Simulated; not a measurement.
# Sc3Cr: one candidate structure

Where does Sc3Cr go from the start given, Cu3Au (L1_2) type (Pm-3m, No. 221)?

Program: an electronic-structure code. Level of theory: DFT PBE, scalar-relativistic, plane waves, PAW. These are calculated values, not measurements.

1 further run of the same task is left out (it didn't finish).

### Step 1. The system as given

It takes space group Pm-3m (No. 221, cubic). Conventional cell: a = 4.083 Å, b = 4.083 Å, c = 4.083 Å, α = 90.00°, β = 90.00°, γ = 90.00°. Sc (site symmetry 4/mmm) has 8 Sc at 2.89 Å and 4 Cr at 2.89 Å as nearest neighbours. Cr (site symmetry m-3m) is surrounded by 12 Sc at 2.89 Å.

Coordinates:

```xyz
4
Lattice="4.0830 0.0000 0.0000 0.0000 4.0830 0.0000 0.0000 0.0000 4.0830" Properties=species:S:1:pos:R:3 pbc="T T T"
Sc    0.0000    2.0415    2.0415
Sc    2.0415    0.0000    2.0415
Sc    2.0415    2.0415    0.0000
Cr    0.0000    0.0000    0.0000
```

This is candidate A: Cu3Au (L1_2) type (Pm-3m, No. 221).

### Step 2. A first look at the start (candidate A)

File input.yaml:

```yaml
crystal:
  lattice:
    - [4.0830274711, 0.0, 0.0]
    - [0.0, 4.0830274711, 0.0]
    - [0.0, 0.0, 4.0830274711]
  atoms:
    - { symbol: Sc, position: [0.0, 0.5, 0.5] }
    - { symbol: Sc, position: [0.5, 0.0, 0.5] }
    - { symbol: Sc, position: [0.5, 0.5, 0.0] }
    - { symbol: Cr, position: [0.0, 0.0, 0.0], spin: 3.0 }
basis:
  ecutwfc: 420
kpoints:
  mp_grid: { grid: [4, 4, 4] }
hamiltonian:
  xc: pbe
scf:
  occupations: { method: gaussian, width: 0.1 }
  lower_state_search: "off"
output:
  forces: true
  stress: true
  eigenvalues: true
  populations: true
magnetization:
  spin_polarized: true
```

Started as:

```console
dft run input.yaml --threads 1 --pin off --max-ram 2560MiB --backend cpu --events-out ev --progress --plain --runs-dir out
```

Output (excerpt; [...] marks lines left out):

```text
Warning: RAYON_NUM_THREADS=1 ignored (pool sized by the plan → 1); use --threads N
[...]
Pseudopotentials: kind: paw
Pseudopotential: Sc, paw, valence charge 11, recommended cutoff 420 eV (normal), Sc.paw
Pseudopotential: Cr, paw, valence charge 14, recommended cutoff 420 eV (normal), Cr.paw
Functional definition: PBE
[...]
Crystal: 4 atoms, lattice volume = 68.069 Å³
Basis set: ecut = 420 eV, 1357 PW (Γ), exchange–correlation on 60×60×60 points (8 copies of the dense FFT grid, shifted against one another)
Bands: 30, of which v1, the nominal top of the filled ones, is band 24 counted from 1 (23 counted from 0)
Symmetry: 48 space group operations
Space group: Pm-3m (ITA 221), of the structure as read, at distance tolerance 4.1e-5 Å
Magnetic group: BNS 221.92 (UNI 1594), of the structure as read, at distance tolerance 4.1e-5 Å
k-points: 10 of 64
[...]
Starting moments: Σ|m| = 3 μB on 1 of 4 sites
[...]
SCF iter   1: F=—  HF=-9788.280441 eV  |F-HF|=—  |Δ(HF+E_count)|=         —  Δρ=1.98e-1 (↑1.98e-1 ↓5.98e-2)  dr2=6.85e1  dr2_m=3.23e0  M=1.136 μB ∫|m|=1.299 μB  β_m=0.30  ethr=3.10e-3  ⟨swp⟩=3.8  Hψ=1925  notcnv=0
[...]
spin=Collinear: Kerker preconditioning applied to the charge; magnetization (m = ρ↑ − ρ↓) channel mixes plain (no charge-response kernel on spin).
[...]
spin-set hold released at iteration 6 (the charge has settled, or the pull on large starting moments outlasts its swing): the magnetisation degrees of freedom join the quasi-Newton model from the next iteration; the mixer history was flushed
[...]
SCF iter  18: F=-9783.226323 eV  HF=-9783.226323 eV  |F-HF|=7.73e-8  |Δ(HF+E_count)|=   2.35e-8  Δρ=6.52e-6 (↑6.52e-6 ↓3.97e-6)  dr2=8.31e-8  dr2_m=4.86e-9  M=1.419 μB ∫|m|=3.454 μB  ethr=2.13e-10  ⟨swp⟩=4.2  Hψ=2058  notcnv=0
[...]
SCF converged after 18 iterations
Magnetization: 1.4192 μB (24.2096 up, 22.7904 down)
Absolute magnetization: 3.4543 μB (∫|ρ↑−ρ↓|, with the PAW one-centre terms)
Spin contamination: 0.7462 ħ² per cell (⟨S²⟩ above its minimum at these occupations)
Per-site moments (μB) at R_I (Å): [(-0.25769394517471983, 1.1909437701916303), (-0.25769394517471983, 1.1909437701916303), (-0.25769394517471955, 1.1909437701916303), (2.3016772196860664, 1.1909437701916303)]
Free energy (F): -9783.226323 eV
[...]
E sigma→0 (E₀):  -9783.208846 eV
Entropy (-TS):   -0.034955 eV (-8.739 meV/atom)
Fermi energy:    13.878167 eV
[...]
--- Forces (eV/Å), atoms counted from 1 ---
  atom   1  Sc     0.00000000     0.00000000    -0.00000000
  atom   2  Sc     0.00000000    -0.00000000    -0.00000000
  atom   3  Sc     0.00000000    -0.00000000     0.00000000
  atom   4  Cr    -0.00000000     0.00000000     0.00000000
[...]
--- Stress (GPa, compression-positive) ---
       19.016253       0.000000      -0.000000
        0.000000      19.016253       0.000000
        0.000000       0.000000      19.016253
  P = ⅓ Tr σ = 19.0163 GPa (190.163 kbar)
--- Band table (eV; the first three rows and the last of 20) ---
[...]
--- Löwdin populations: 4 sites ---
  site symbol       q [e]    m [muB]
     0     Sc     10.8874    -0.3727
     1     Sc     10.8874    -0.3727
     2     Sc     10.8874    -0.3727
     3     Cr     14.0387     2.5538
  spilling = 0.006360 (of n_electrons = 47.000000)
```

Wall time 5.2 s (1 thread of Arm Neoverse V2, shared host); peak memory 0.34 GiB.

Per atom:

| atom | moment in the atom's sphere (μB) | Löwdin electrons |
| --- | --- | --- |
| Sc1 | -0.26 | 10.89 |
| Sc2 | -0.26 | 10.89 |
| Sc3 | -0.26 | 10.89 |
| Cr4 | 2.30 | 14.04 |

The Löwdin counts miss 0.30 of the 47 electrons, which the atomic orbitals do not span, so they are no charges.

The probe gives pressure 19.0 GPa, largest force 0.00 eV/Å, gap on this mesh none (metal). Stress or forces are large, so a loose relaxation on a coarse mesh comes first.

### Step 3. Rough relaxation on the coarse mesh (candidate A)

File input.yaml:

```yaml
crystal:
  lattice:
    - [4.0830274711, 0.0, 0.0]
    - [0.0, 4.0830274711, 0.0]
    - [0.0, 0.0, 4.0830274711]
  atoms:
    - { symbol: Sc, position: [0.0, 0.5, 0.5], spin: -0.28 }
    - { symbol: Sc, position: [0.5, 0.0, 0.5], spin: -0.28 }
    - { symbol: Sc, position: [0.5, 0.5, 0.0], spin: -0.28 }
    - { symbol: Cr, position: [0.0, 0.0, 0.0], spin: 2.53 }
basis:
  ecutwfc: 420
kpoints:
  mp_grid: { grid: [4, 4, 4] }
hamiltonian:
  xc: pbe
scf:
  occupations: { method: gaussian, width: 0.1 }
  lower_state_search: "off"
output:
  forces: true
  stress: true
  eigenvalues: true
  populations: true
magnetization:
  spin_polarized: true
relax:
  adjacent_minimum: "off"
  f_tol: 0.04
  max_steps: 70
  cell: { stress_tol: 0.4 }
```

Started as:

```console
dft run input.yaml --threads 1 --pin off --max-ram 2560MiB --backend cpu --events-out ev --progress --plain --runs-dir out
```

Output:

```text
Warning: RAYON_NUM_THREADS=1 ignored (pool sized by the plan → 1); use --threads N
Engine: dft, aarch64-unknown-linux-gnu
[... 4 set-up lines as earlier in the session ...]
  parameter kappa = 0.804
  parameter beta = 0.06672455060314922
  exchange = pbe_x(kappa = kappa, mu = beta*pi^2/3)
  correlation = pbe_c(beta = beta)
Crystal: 4 atoms, lattice volume = 68.069 Å³
Basis set: ecut = 420 eV, 1357 PW (Γ), exchange–correlation on 60×60×60 points (8 copies of the dense FFT grid, shifted against one another)
Bands: 31, of which v1, the nominal top of the filled ones, is band 24 counted from 1 (23 counted from 0)
[... 2 set-up lines as earlier in the session ...]
Magnetic group: BNS 221.92 (UNI 1594), of the structure as read, at distance tolerance 4.1e-5 Å
k-points: 10 of 64
Non-local potential: Sc, projectors of the file, l = 0: 3, l = 1: 2, l = 2: 3, l = 3: 1
Non-local potential: Cr, projectors of the file, l = 0: 3, l = 1: 2, l = 2: 3, l = 3: 1
PAW form: soft (Blöchl's): semilocal exchange-correlation on the pseudo side does not see the compensation charge
PAW one-centre angular grid: Sc, 590 points (default); XC on 64 Gauss nodes
PAW one-centre angular grid: Cr, 590 points (default); XC on 64 Gauss nodes
Initial density: superposition of atomic densities (chi_scale 0.1, normalization cell)
Starting moments: Σ|m| = 3.37 μB on 4 of 4 sites
Initial wavefunctions: pseudopotential atomic-orbital guess
Functional: x = pbe(κ = 0.804, μ = 0.2195149727645171), c = pbe(β = 0.06672455060314922)
SCF iter   1: F=—  HF=-9788.207737 eV  |F-HF|=—  |Δ(HF+E_count)|=         —  Δρ=2.09e-1 (↑2.09e-1 ↓5.22e-2)  dr2=6.98e1  dr2_m=4.10e0  M=0.845 μB ∫|m|=1.179 μB  β_m=0.30  ethr=3.10e-3  ⟨swp⟩=3.8  Hψ=1959  notcnv=0
preconditioner: auto → Kerker (q_TF=auto, 2.565 Å⁻¹)  [metal: Δε(μ)=0.069 eV  Ē_g=3.267 eV  σ=0.100 eV  W_gap=0.37  n_scr=18 (ndim 8)  ℏωp=17.4 eV  f_vac=0.000  D(μ)=4.46/eV (n_scr^D=56)]
spin=Collinear: Kerker preconditioning applied to the charge; magnetization (m = ρ↑ − ρ↓) channel mixes plain (no charge-response kernel on spin).
SCF iter   2: F=—  HF=-9786.552748 eV  |F-HF|=—  |Δ(HF+E_count)|=    1.65e0  Δρ=1.63e-1 (↑9.95e-2 ↓1.63e-1)  dr2=6.26e1  dr2_m=6.58e-1  M=0.706 μB ∫|m|=1.539 μB  β_m=0.30  ethr=3.10e-3  ⟨swp⟩=3.8  Hψ=1817  notcnv=0  defer=37
SCF iter   3: F=—  HF=-9783.421107 eV  |F-HF|=—  |Δ(HF+E_count)|=    3.13e0  Δρ=4.96e-2 (↑4.96e-2 ↓2.28e-2)  dr2=4.46e0  dr2_m=1.79e-1  M=1.039 μB ∫|m|=1.968 μB  β_m=0.30  ethr=3.10e-3  ⟨swp⟩=3.0  Hψ=1555  notcnv=0  defer=33
SCF iter   4: F=—  HF=-9785.346125 eV  |F-HF|=—  |Δ(HF+E_count)|=    1.93e0  Δρ=1.21e-1 (↑9.36e-2 ↓1.21e-1)  dr2=4.35e1  dr2_m=1.34e-1  M=0.747 μB ∫|m|=1.628 μB  β_m=0.30  ethr=3.10e-3  ⟨swp⟩=2.7  Hψ=1525  notcnv=0  defer=27
SCF iter   5: F=—  HF=-9783.161908 eV  |F-HF|=—  |Δ(HF+E_count)|=    2.18e0  Δρ=8.29e-3 (↑8.29e-3 ↓4.16e-3)  dr2=4.33e-2  dr2_m=1.83e-2  M=1.121 μB ∫|m|=2.122 μB  β_m=1.00  ethr=3.10e-3  ⟨swp⟩=2.9  Hψ=1339  notcnv=0  defer=33
SCF iter   6: F=—  HF=-9783.187237 eV  |F-HF|=—  |Δ(HF+E_count)|=   2.53e-2  Δρ=7.68e-3 (↑7.68e-3 ↓5.65e-3)  dr2=1.37e-2  dr2_m=2.43e-2  M=1.214 μB ∫|m|=2.413 μB  β_m=1.00  ethr=9.22e-5  ⟨swp⟩=2.2  Hψ=1099  notcnv=0  defer=31
SCF iter   7: F=—  HF=-9783.189042 eV  |F-HF|=—  |Δ(HF+E_count)|=   1.80e-3  Δρ=5.96e-3 (↑5.96e-3 ↓3.25e-3)  dr2=6.40e-3  dr2_m=1.29e-2  M=1.268 μB ∫|m|=2.608 μB  β_m=1.00  ethr=2.92e-5  ⟨swp⟩=2.0  Hψ=1173  notcnv=0  defer=31
SCF iter   8: F=—  HF=-9783.193128 eV  |F-HF|=—  |Δ(HF+E_count)|=   4.09e-3  Δρ=3.48e-3 (↑3.48e-3 ↓3.05e-3)  dr2=1.47e-3  dr2_m=6.24e-3  M=1.300 μB ∫|m|=2.746 μB  β_m=1.00  ethr=1.36e-5  ⟨swp⟩=2.0  Hψ=726  notcnv=0  defer=31
SCF iter   9: F=—  HF=-9783.199725 eV  |F-HF|=—  |Δ(HF+E_count)|=   6.60e-3  Δρ=4.79e-3 (↑4.79e-3 ↓4.20e-4)  dr2=2.25e-2  dr2_m=3.25e-3  M=1.319 μB ∫|m|=2.835 μB  β_m=0.30  ethr=3.12e-6  ⟨swp⟩=2.0  Hψ=1063  notcnv=0  defer=31
Mixer restart at iter 9: flushing history
spin-set hold released at iteration 9 (site moments contracting): the magnetisation degrees of freedom join the quasi-Newton model from the next iteration; the mixer history was flushed
SCF iter  10: F=—  HF=-9783.208281 eV  |F-HF|=—  |Δ(HF+E_count)|=   8.56e-3  Δρ=5.94e-3 (↑6.75e-4 ↓5.94e-3)  dr2=4.24e-2  dr2_m=4.76e-3  M=1.347 μB ∫|m|=2.896 μB  β_m=0.35  ethr=3.12e-6  ⟨swp⟩=2.3  Hψ=1148  notcnv=0  defer=31
SCF iter  11: F=—  HF=-9783.214636 eV  |F-HF|=—  |Δ(HF+E_count)|=   6.36e-3  Δρ=7.24e-3 (↑7.24e-3 ↓1.28e-3)  dr2=6.55e-2  dr2_m=5.65e-3  M=1.336 μB ∫|m|=2.918 μB  β_m=0.03  ethr=3.12e-6  ⟨swp⟩=2.5  Hψ=1181  notcnv=0  defer=31
SCF iter  12: F=—  HF=-9783.212620 eV  |F-HF|=—  |Δ(HF+E_count)|=   2.02e-3  Δρ=3.43e-3 (↑3.43e-3 ↓2.93e-3)  dr2=3.76e-4  dr2_m=6.25e-3  M=1.355 μB ∫|m|=2.949 μB  β_m=0.19  ethr=3.12e-6  ⟨swp⟩=2.1  Hψ=1177  notcnv=0  defer=31
SCF iter  13: F=—  HF=-9783.216304 eV  |F-HF|=—  |Δ(HF+E_count)|=   3.68e-3  Δρ=5.63e-3 (↑5.63e-3 ↓3.91e-3)  dr2=2.16e-3  dr2_m=1.41e-2  M=1.376 μB ∫|m|=3.015 μB  β_m=0.23  ethr=8.01e-7  ⟨swp⟩=2.0  Hψ=1088  notcnv=0  defer=31
SCF iter  14: F=—  HF=-9783.223623 eV  |F-HF|=—  |Δ(HF+E_count)|=   7.32e-3  Δρ=3.89e-3 (↑3.89e-3 ↓2.99e-4)  dr2=1.21e-2  dr2_m=2.58e-3  M=1.388 μB ∫|m|=3.187 μB  β_m=0.43  ethr=8.01e-7  ⟨swp⟩=2.6  Hψ=1095  notcnv=0  defer=31
SCF iter  15: F=—  HF=-9783.226291 eV  |F-HF|=—  |Δ(HF+E_count)|=   2.67e-3  Δρ=4.44e-4 (↑2.20e-4 ↓4.44e-4)  dr2=1.52e-4  dr2_m=4.44e-5  M=1.432 μB ∫|m|=3.444 μB  β_m=0.72  ethr=8.01e-7  ⟨swp⟩=2.8  Hψ=1215  notcnv=0  defer=33
SCF iter  16: F=—  HF=-9783.226290 eV  |F-HF|=—  |Δ(HF+E_count)|=   6.34e-7  Δρ=1.86e-4 (↑1.09e-4 ↓1.86e-4)  dr2=3.81e-5  dr2_m=1.12e-5  M=1.428 μB ∫|m|=3.429 μB  β_m=0.86  ethr=3.24e-7  ⟨swp⟩=1.9  Hψ=698  notcnv=0  defer=33
SCF iter  17: F=—  HF=-9783.226320 eV  |F-HF|=—  |Δ(HF+E_count)|=   3.00e-5  Δρ=5.97e-5 (↑4.16e-5 ↓5.97e-5)  dr2=8.52e-6  dr2_m=8.64e-7  M=1.426 μB ∫|m|=3.448 μB  β_m=0.93  ethr=8.10e-8  ⟨swp⟩=2.1  Hψ=840  notcnv=0  defer=32
SCF iter  18: F=—  HF=-9783.226323 eV  |F-HF|=—  |Δ(HF+E_count)|=   2.20e-6  Δρ=4.64e-5 (↑4.64e-5 ↓2.25e-5)  dr2=3.41e-6  dr2_m=2.90e-7  M=1.423 μB ∫|m|=3.454 μB  β_m=0.96  ethr=1.81e-8  ⟨swp⟩=2.0  Hψ=737  notcnv=0  defer=32
SCF iter  19: F=—  HF=-9783.226323 eV  |F-HF|=—  |Δ(HF+E_count)|=   4.58e-7  Δρ=2.05e-5 (↑2.05e-5 ↓1.24e-5)  dr2=6.73e-7  dr2_m=7.84e-8  M=1.421 μB ∫|m|=3.453 μB  β_m=0.98  ethr=7.25e-9  ⟨swp⟩=2.0  Hψ=678  notcnv=0  defer=32
SCF iter  20: F=—  HF=-9783.226323 eV  |F-HF|=—  |Δ(HF+E_count)|=   1.98e-7  Δρ=1.56e-5 (↑1.56e-5 ↓6.55e-6)  dr2=3.86e-7  dr2_m=3.37e-8  M=1.420 μB ∫|m|=3.453 μB  β_m=0.99  ethr=1.43e-9  ⟨swp⟩=1.9  Hψ=659  notcnv=0  defer=32
SCF iter  21: F=-9783.226323 eV  HF=-9783.226323 eV  |F-HF|=5.29e-8  |Δ(HF+E_count)|=   8.46e-8  Δρ=3.85e-6 (↑3.64e-6 ↓3.85e-6)  dr2=5.49e-8  dr2_m=2.35e-10  M=1.419 μB ∫|m|=3.454 μB  ethr=2.13e-10  ⟨swp⟩=6.2  Hψ=2313  notcnv=0
SCF 1 converged in 21 iterations: F = -9783.226323 eV  dr2 = 5.49e-8
relax step   1: F+E_penalty+E_count = -9783.22632327 eV  Δ(F+E_penalty+E_count) = +0.000e0 eV  max|allowed force component| = 3.037e-29 eV/Å  Δτ_max = 0.0000 Å  P = +19.016 GPa  Ω = 68.069 Å³  (21 SCF iters, dr2 threshold 1.00e-7 eV, accepted)
[... from here on, the SCF cycles and remarks between the steps are left out ...]
relax step   2: F+E_penalty+E_count = -9784.00368276 eV  Δ(F+E_penalty+E_count) = -7.774e-1 eV  max|allowed force component| = 5.506e-30 eV/Å  Δτ_max = 0.0000 Å  P = +6.461 GPa  Ω = 78.376 Å³  energy of the carried Pulay correction = -2.642e-3 eV  (17 SCF iters, dr2 threshold 4.00e-7 eV, accepted)
relax step   3: F+E_penalty+E_count = -9784.15573295 eV  Δ(F+E_penalty+E_count) = -1.521e-1 eV  max|allowed force component| = 1.357e-29 eV/Å  Δτ_max = 0.0000 Å  P = +1.197 GPa  Ω = 84.982 Å³  energy of the carried Pulay correction = -4.150e-3 eV  (12 SCF iters, dr2 threshold 4.00e-7 eV, accepted)
relax step   4: F+E_penalty+E_count = -9784.16166252 eV  Δ(F+E_penalty+E_count) = -5.930e-3 eV  max|allowed force component| = 1.805e-29 eV/Å  Δτ_max = 0.0000 Å  P = +0.028 GPa  Ω = 86.642 Å³  energy of the carried Pulay correction = -4.509e-3 eV  (8 SCF iters, dr2 threshold 4.00e-7 eV, accepted)
relax step   5: F+E_penalty+E_count = -9784.17846883 eV  Δ(F+E_penalty+E_count) = -1.681e-2 eV  max|allowed force component| = 1.190e-29 eV/Å  Δτ_max = 0.0000 Å  P = +0.413 GPa  Ω = 86.642 Å³  stress off target by 4.13e-1 GPa  SCF on the basis re-selected at this cell (its energy is not comparable with the rows above)  (9 SCF iters)
relax step   6: F+E_penalty+E_count = -9784.17920973 eV  Δ(F+E_penalty+E_count) = -7.409e-4 eV  max|allowed force component| = 6.853e-30 eV/Å  Δτ_max = 0.0000 Å  P = +0.043 GPa  Ω = 87.241 Å³  energy of the carried Pulay correction = -1.088e-4 eV  (6 SCF iters, dr2 threshold 4.00e-7 eV, accepted)
relax step   7: F+E_penalty+E_count = -9784.17931929 eV  Δ(F+E_penalty+E_count) = -1.096e-4 eV  max|allowed force component| = 5.834e-30 eV/Å  Δτ_max = 0.0000 Å  P = +0.041 GPa  Ω = 87.241 Å³  stress off target by 4.12e-2 GPa  SCF on the basis re-selected at this cell (its energy is not comparable with the rows above)  (5 SCF iters)
basis re-selected at this cell: Δ(F+E_penalty+E_count) = -1.096e-4 eV, ΔP = -0.002 GPa vs the last step (what re-selecting the basis moved, of the pressure what is left beyond the Pulay correction that the steps carried, after the strain that the cell walked since its last selection, with what the two solves' SCF thresholds leave and, on support functions, any second-order correction that the steps lacked; it is no measure of the basis error at this ecutwfc). This SCF's stress stands 4.12e-2 GPa from its target on what of the cell is left free (relax.cell.stress_tol is 4.00e-1 GPa) and its largest allowed force component is 5.83e-30 eV/Å (relax.f_tol is 4.00e-2 eV/Å): within both
SCF converged after 5 iterations
Magnetization: 3.4079 μB (25.2039 up, 21.7961 down)
Absolute magnetization: 4.5462 μB (∫|ρ↑−ρ↓|, with the PAW one-centre terms)
Spin contamination: 0.6919 ħ² per cell (⟨S²⟩ above its minimum at these occupations)
Per-site moments (μB) at R_I (Å): [(-0.11054790094422255, 1.2936478621608956), (-0.11054790094422257, 1.2936478621608956), (-0.11054790094422436, 1.2936478621608956), (3.4908907940484224, 1.2936478621608956)]
Free energy (F): -9784.179319 eV
Harris-Foulkes:  -9784.179319 eV  (|F-HF|=2.96e-10)
Internal energy: -9784.147830 eV  (E = F + TS)
E sigma→0 (E₀):  -9784.163575 eV
Entropy (-TS):   -0.031489 eV (-7.872 meV/atom)
Fermi energy:    10.416993 eV
--- Per-component energies (eV) ---
  E_band       = -728.780140
  E_kinetic    = 1122.455786
  E_local      = -4149.483596  (includes V_loc(G=0)·N_el)
  E_nonlocal   = 333.331162
  E_hartree    = 1559.991006
  E_xc         = -450.387965
  E_vxc        = -562.468473  (∫ρ·V_xc dr)
  E_paw        = -4065.017624  (= ΣΔE_a)
  E_vpaw       = -592.598387  (= ΣTr[D̂ρ^β])
  E_aug_tail   = 0.000441  (compensation charges beyond the density's cutoff)
  E_ewald      = -4135.037040
  E_smearing   = -0.031489  (= −TS)
  E_closure    = -0.000000  (closes the sum)
  Σ components = -9784.179319   (vs F -9784.179319, Δ=0.00e0)
--- Forces (eV/Å), atoms counted from 1 ---
  atom   1  Sc     0.00000000    -0.00000000    -0.00000000
  atom   2  Sc    -0.00000000    -0.00000000     0.00000000
  atom   3  Sc     0.00000000     0.00000000    -0.00000000
  atom   4  Cr    -0.00000000    -0.00000000     0.00000000
  max |Σ_I F_I| component: 4.34e-30 eV/Å
--- Stress (GPa, compression-positive) ---
        0.041239       0.000000       0.000000
        0.000000       0.041239       0.000000
        0.000000       0.000000       0.041239
  P = ⅓ Tr σ = 0.0412 GPa (0.412 kbar)
--- Band table (eV; the first three rows and the last of 20) ---
  k-point 0 ↑: bands = ["-62.1190", "-38.9352", "-38.8392", "-38.8392", "-33.4681", "-33.4681", "-33.4681", "-17.7193", "-17.7193", "-17.7193", "-17.4714", "-17.4714", "-17.4714", "-17.3407", "-17.3407", "-17.3407", "4.6918", "8.0531", "8.0531", "8.2834", "8.6414", "8.6414", "8.6414", "11.0473", "11.0473", "11.0473", "11.6412", "11.6412", "12.3072", "12.3072", "12.3072"]
[... 3 lines left out ...]
--- Relaxed structure (5 steps of the walk, 5 accepted, 2 SCFs on fresh bases) ---
  F+E_penalty+E_count = -9784.17931929 eV   max|allowed force component| = 5.834e-30 eV/Å   (the final SCF, on the basis selected at the relaxed cell)
  cell:  # Å, volume = 87.2411 Å³
    - [4.435137822067633, 2.2348812062993548e-33, -2.359264181874364e-33]
    - [1.9780905470477233e-33, 4.435137822067633, -3.851859888774472e-34]
    - [-2.6642030897356764e-33, -4.172848212839011e-34, 4.435137822067633]
  atoms:
    - { symbol: Sc, position: [-5.1591273671412194e-36, 0.5, 0.5] }
    - { symbol: Sc, position: [0.5, 4.5449455376826144e-36, 0.5] }
    - { symbol: Sc, position: [0.5, 0.5, -3.807927342361366e-36] }
    - { symbol: Cr, position: [-3.193745512791972e-36, 3.56225461061109e-36, 1.596872756471871e-36] }
--- Löwdin populations: 4 sites ---
  site symbol       q [e]    m [muB]
     0     Sc     10.8599    -0.1273
     1     Sc     10.8599    -0.1273
     2     Sc     10.8599    -0.1273
     3     Cr     13.9203     3.7211
  spilling = 0.010638 (of n_electrons = 47.000000)
```

It took 28 s on 1 thread of Arm Neoverse V2, shared host; peak memory 0.37 GiB.

Relaxation path:

```csv
step,energy from step 1 (eV/cell),largest force component (eV/Å),pressure (GPa),volume (Å³)
1,0.0000,0.0000,19.02,68.07
2,-0.7774,0.0000,6.46,78.38
3,-0.9294,0.0000,1.20,84.98
4,-0.9353,0.0000,0.03,86.64
5,-0.9521,0.0000,0.41,86.64
6,-0.9529,0.0000,0.04,87.24
7,-0.9530,0.0000,0.04,87.24
```

Step 1 is the start. Steps 5, 7 each repeat the geometry before them on a plane-wave basis chosen anew, so the energy can jump there without any move.

|  | before | after | change |
| --- | --- | --- | --- |
| a (Å) | 4.083 | 4.435 | +8.6 % |
| b (Å) | 4.083 | 4.435 | +8.6 % |
| c (Å) | 4.083 | 4.435 | +8.6 % |
| volume (Å³/atom) | 17.02 | 21.81 | +28.2 % |
| shortest distance (Å) | 2.887 | 3.136 | +8.6 % |
| space group (0.01 Å) | Pm-3m | Pm-3m | same |

Forces and stress were held to the start's 48 operations: a distortion of lower symmetry was not tested.

By site:

| atom | moment in the atom's sphere (μB) | Löwdin electrons |
| --- | --- | --- |
| Sc1 | -0.11 | 10.86 |
| Sc2 | -0.11 | 10.86 |
| Sc3 | -0.11 | 10.86 |
| Cr4 | 3.49 | 13.92 |

The Löwdin counts miss 0.50 of the 47 electrons, which the atomic orbitals do not span, so they are no charges.

(Part 1 of 2 ends here.)
